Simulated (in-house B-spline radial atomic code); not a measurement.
**Ra⁹⁺: ionisation energy by several methods**

The task here is to estimate one member of a computed series from the others.

Program: in-house B-spline radial atomic code version 1. Level of theory: scalar-relativistic (X2C), several functionals, spin-polarised; spherical all-electron atom at the radial basis limit. These are calculated values, not measurements, unless marked.

### The system

* element: radium (Z = 88)
* charge: +9
* electrons: 79
* configuration: [Xe] 4f14 5d10 6s1
* nucleus: Fermi, rms radius 5.721 fm

Outer shells as boxes (Hund's rule):

[Xe] 4f14 5d10 6s1
```
[Xe] core
4f [↑↓][↑↓][↑↓][↑↓][↑↓][↑↓][↑↓]
5d [↑↓][↑↓][↑↓][↑↓][↑↓]
6s [↑ ]
```

Where spins are not typed, each open shell is filled with up spins first.

The first run:

Settings of the run:

```ini
Z = 88
electrons = 79.0
configuration = [Xe] 4f14 5d10 6s1
hamiltonian = x2c
method = lc_wpbe
spin_polarised = True
nucleus = fermi
rms_radius = 5.7211
mass_number = 226
atomic_mass = 226.025408186
speed_of_light = 137.035999084
```

Among the steps run: LC-ωPBE, a range-separated hybrid; SCAN, a meta-GGA; fractional-occupation HF; LDA (PW92); RPBE, a GGA.

One of the session's tables, all rows but one given; the rest of the session is left out.

```
                  method  ΔSCF (eV)
              LDA (PW92)     143.74
                    RPBE          ?
                    SCAN     142.33
                 LC-ωPBE     142.73
fractional-occupation HF     139.89
```

**Question.** Estimate the row for RPBE.

The run gave: ΔSCF (eV): 142.91. In the column «ΔSCF (eV)» it lies between LC-ωPBE (142.73) and LDA (PW92) (143.74).

Time and hardware: 5 timed runs behind this needed 0.5 to 4.3 s of wall time each (median 0.91 s), on one thread (processor not recorded).
